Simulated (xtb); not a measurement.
# C3H7SSe− (SMILES CSC(C)[Se-]) at GFN0-xTB, part 2 of 2

xtb 6.7.1.

**3. The triplet at the same level**

The input, input.xyz:

```xyz
12

C     -1.84871    -0.03439     0.30880
S     -0.46533    -0.10546     1.47167
C      0.90675     0.48159     0.40372
C      1.29327    -0.59632    -0.58404
Se     0.56963     2.18498    -0.49789
H     -1.69677     0.84698    -0.31199
H     -1.88005    -0.93739    -0.29713
H     -2.76183     0.06550     0.88719
H      1.71155     0.66175     1.11972
H      2.18110    -0.28068    -1.13111
H      0.49051    -0.75152    -1.30352
H      1.49989    -1.53504    -0.06542
```

Started as:

```bash
$ xtb input.xyz --gfn 0 --json --grad --chrg -1 --uhf 2 > out.txt 2> xtb.err
```

The program printed:

```text
* xtb version 6.7.1
   ID    Z sym.   atoms
    1    6 C      1, 3, 4
    2   16 S      2
    3   34 Se     5
    4    1 H      6-12

           -------------------------------------------------
          |                Calculation Setup                |
           -------------------------------------------------

          program call               : xtb input.xyz --gfn 0 --json --grad --chrg -1 --uhf 2
          coordinate file            : input.xyz
          omp threads                :                     1

           -------------------------------------------------
          |                 G F N 0 - x T B                 |
           -------------------------------------------------

      * Hamiltonian:
        H0-scaling (s, p, d)           2.000000    2.486800    2.270000
        zeta-weighting                 1.000000
      * Dispersion:
        s8                             2.850000
        a1                             0.800000
        a2                             4.600000
        s9                             0.000000
      * Repulsion:
        kExp                           1.500000
        rExp                           1.000000
      * Coulomb:
        alpha                          0.000000
        third order                    atomic
        anisotropic                    false
      * Polar bond correction:
        rad-shift                      0.053700
        strength                      -0.012900
        en-exp                         3.484700
        en-scale                       0.509700

          ...................................................
          :                      SETUP                      :
          :.................................................:
          :  # basis functions                  46          :
          :  # atomic orbitals                  44          :
          :  # shells                           26          :
          :  # electrons                        32          :
          :  electronic temp.          300.0000000     K    :
          :  accuracy                    1.0000000          :
          :  -> integral cutoff          0.2500000E+02      :
          :  -> integral neglect         0.1000000E-07      :
          ...................................................
  Checking positiv definite overlap ...  done.

         #    Occupation            Energy/Eh            Energy/eV
      -------------------------------------------------------------
         1        2.0000           -0.7599360             -20.6789
       ...           ...                  ...                  ...
        11        2.0000           -0.4853924             -13.2082
        12        2.0000           -0.4751465             -12.9294
        13        2.0000           -0.4542692             -12.3613
        14        1.9627           -0.3968328             -10.7984
        15        1.7231           -0.3946573             -10.7392
        16        1.3142           -0.3930037             -10.6942
        17        1.0000           -0.2425384              -6.5998 (HOMO)
        18                         -0.2109276              -5.7396 (LUMO)
        19                         -0.1748044              -4.7567
        20                         -0.1460380              -3.9739
        21                         -0.1176552              -3.2016
        22                         -0.1046753              -2.8484
       ...                                ...                  ...
        44                          0.4631061              12.6018
      -------------------------------------------------------------
                  HL-Gap            0.0316108 Eh            0.8602 eV
             Fermi-level            0.0000000 Eh            0.0000 eV

 EHT (total)                   0 d,  0 h,  0 min,  0.004 sec
 EHT setup                      ...        0 min,  0.000 sec (  2.661%)
 Coordination number            ...        0 min,  0.000 sec (  1.028%)
 EEQ model density              ...        0 min,  0.000 sec (  0.932%)
 D4 Dispersion                  ...        0 min,  0.000 sec (  3.260%)
 Integral evaluation            ...        0 min,  0.001 sec ( 30.544%)
 Cholesky factorization         ...        0 min,  0.000 sec (  1.364%)
 Zeroth order Hamiltonian       ...        0 min,  0.000 sec ( 11.410%)
 Gradient calculation           ...        0 min,  0.002 sec ( 44.965%)

         :::::::::::::::::::::::::::::::::::::::::::::::::::::
         ::                     SUMMARY                     ::
         :::::::::::::::::::::::::::::::::::::::::::::::::::::
         :: total energy             -18.050030870817 Eh    ::
         :: gradient norm              0.143310677539 Eh/a0 ::
         :: HOMO-LUMO gap              0.860174228880 eV    ::
         ::.................................................::
         :: H0 energy                -17.043331579612 Eh    ::
         :: repulsion energy           0.166618841508 Eh    ::
         :: electrostat energy        -1.169053859942 Eh    ::
         :: -> Gsolv                   0.000000000000 Eh    ::
         ::    -> Gsasa                0.000000000000 Eh    ::
         ::    -> Gshift               0.000000000000 Eh    ::
         :: dispersion energy         -0.004264272771 Eh    ::
         :: short-range corr.          0.000000000000 Eh    ::
         :: add. restraining           0.000000000000 Eh    ::
         :: total charge              -1.000000000000 e     ::
         :::::::::::::::::::::::::::::::::::::::::::::::::::::

           -------------------------------------------------
          |                Property Printout                |
           -------------------------------------------------

    * Orbital Energies and Occupations

         #    Occupation            Energy/Eh            Energy/eV
      -------------------------------------------------------------
         1        2.0000           -0.7599360             -20.6789
       ...           ...                  ...                  ...
         5        2.0000           -0.5865232             -15.9601
         6        2.0000           -0.5474459             -14.8968
         7        2.0000           -0.5367397             -14.6054
         8        2.0000           -0.5345941             -14.5470
         9        2.0000           -0.5258646             -14.3095
        10        2.0000           -0.5122309             -13.9385
        11        2.0000           -0.4853924             -13.2082
        12        2.0000           -0.4751465             -12.9294
        13        2.0000           -0.4542692             -12.3613
        14        1.9627           -0.3968328             -10.7984
        15        1.7231           -0.3946573             -10.7392
        16        1.3142           -0.3930037             -10.6942
        17        1.0000           -0.2425384              -6.5998 (HOMO)
        18                         -0.2109276              -5.7396 (LUMO)
        19                         -0.1748044              -4.7567
        20                         -0.1460380              -3.9739
        21                         -0.1176552              -3.2016
        22                         -0.1046753              -2.8484
        23                         -0.0985124              -2.6807
        24                         -0.0899433              -2.4475
        25                         -0.0837585              -2.2792
        26                         -0.0698466              -1.9006
        27                         -0.0361621              -0.9840
        28                         -0.0289615              -0.7881
       ...                                ...                  ...
        44                          0.4631061              12.6018
      -------------------------------------------------------------
                  HL-Gap            0.0316108 Eh            0.8602 eV
             Fermi-level            0.0000000 Eh            0.0000 eV

     #   Z          covCN         q      C6AA      α(0)
     1   6 C        3.745    -0.355    31.440     8.094
     2  16 S        2.060    -0.143   144.452    20.264
     3   6 C        3.835     0.183    19.798     6.408
     4   6 C        3.827    -0.368    31.704     8.110
     5  34 Se       1.089    -0.590   245.366    27.462
     6   1 H        0.925     0.114     1.666     2.018
     7   1 H        0.925     0.039     2.463     2.454
     8   1 H        0.925     0.021     2.720     2.579
     9   1 H        0.925    -0.039     3.832     3.061
    10   1 H        0.925     0.045     2.382     2.414
    11   1 H        0.925     0.072     2.059     2.244
    12   1 H        0.924     0.021     2.717     2.578

 Mol. C6AA /au·bohr⁶  :       2949.827248
 Mol. C8AA /au·bohr⁸  :     114411.719258
 Mol. α(0) /au        :         87.687339

Wiberg/Mayer (AO) data.
largest (>0.10) Wiberg bond orders for each atom

 ---------------------------------------------------------------------------
     #   Z sym  total        # sym  WBO       # sym  WBO       # sym  WBO
 ---------------------------------------------------------------------------
     1   6 C    3.973 --     8 H    0.975     7 H    0.972     2 S    0.970
                             6 H    0.967
     2  16 S    2.379 --     3 C    0.992     1 C    0.970     5 Se   0.348
     3   6 C    3.853 --     4 C    1.001     2 S    0.992     9 H    0.958
                             5 Se   0.857
     4   6 C    3.971 --     3 C    1.001    12 H    0.978    11 H    0.977
                            10 H    0.976
     5  34 Se   1.358 --     3 C    0.857     2 S    0.348
     6   1 H    0.993 --     1 C    0.967
     7   1 H    0.984 --     1 C    0.972
     8   1 H    0.992 --     1 C    0.975
     9   1 H    1.024 --     3 C    0.958
    10   1 H    0.985 --     4 C    0.976
    11   1 H    0.979 --     4 C    0.977
    12   1 H    0.985 --     4 C    0.978
 ---------------------------------------------------------------------------

Topologies differ in total number of bonds
Writing topology from bond orders to xtbtopo.mol

 dipole moment from electron density (au)
     X       Y       Z
  -1.1732  -4.1558   0.3140  total (Debye):   11.005

           -------------------------------------------------
          | TOTAL ENERGY              -18.050030870817 Eh   |
          | GRADIENT NORM               0.143310677539 Eh/α |
          | HOMO-LUMO GAP               0.860174228880 eV   |
           -------------------------------------------------

------------------------------------------------------------------------
------------------------------------------------------------------------
 total:
 * wall-time:     0 d,  0 h,  0 min,  0.015 sec
 *  cpu-time:     0 d,  0 h,  0 min,  0.015 sec
 * ratio c/w:     1.000 speedup
 SCF:
 * wall-time:     0 d,  0 h,  0 min,  0.004 sec
 *  cpu-time:     0 d,  0 h,  0 min,  0.004 sec
 * ratio c/w:     1.000 speedup
```

Standard error:

```text
normal termination of xtb
```

Run time: 0.043 s. Hardware: 1 thread of Intel Xeon Platinum 8488C (Sapphire Rapids), shared host.

**4. Summary of results**

The summary covers parts 1 to 2.

Level: GFN0-xTB.

| quantity | value |
| --- | --- |
| singlet: total energy | -18.19979 Eh |
| singlet: HOMO energy | -10.69 eV |
| singlet: LUMO energy | -6.60 eV |
| singlet: HOMO–LUMO gap | 4.09 eV |
| singlet: dispersion energy | -11.20 kJ/mol |
| singlet: largest force on an atom | 1.293 eV/Å |
| singlet: mean polarisability (D4 model) | 87.7 bohr³ |
| triplet: total energy | -18.05003 Eh |
| triplet: HOMO energy (partly filled) | -6.60 eV |
| triplet: LUMO energy | -5.74 eV |
| triplet: dispersion energy | -11.20 kJ/mol |
| triplet: largest force on an atom | 5.533 eV/Å |
| triplet: mean polarisability (D4 model) | 87.7 bohr³ |
| vertical energy of the triplet above the singlet | 4.075 eV |

What this shows: The method runs without spin polarisation, so open shells lack the exchange term that lowers high spin: such gaps come out too high and can have the wrong sign. The largest force (singlet) is 1.29 eV/Å: the shape isn't a stationary point for this species at this level. At this shape the triplet lies 4.08 eV (94 kcal/mol) above the singlet. For an anion a state so high probably lies above electron detachment.
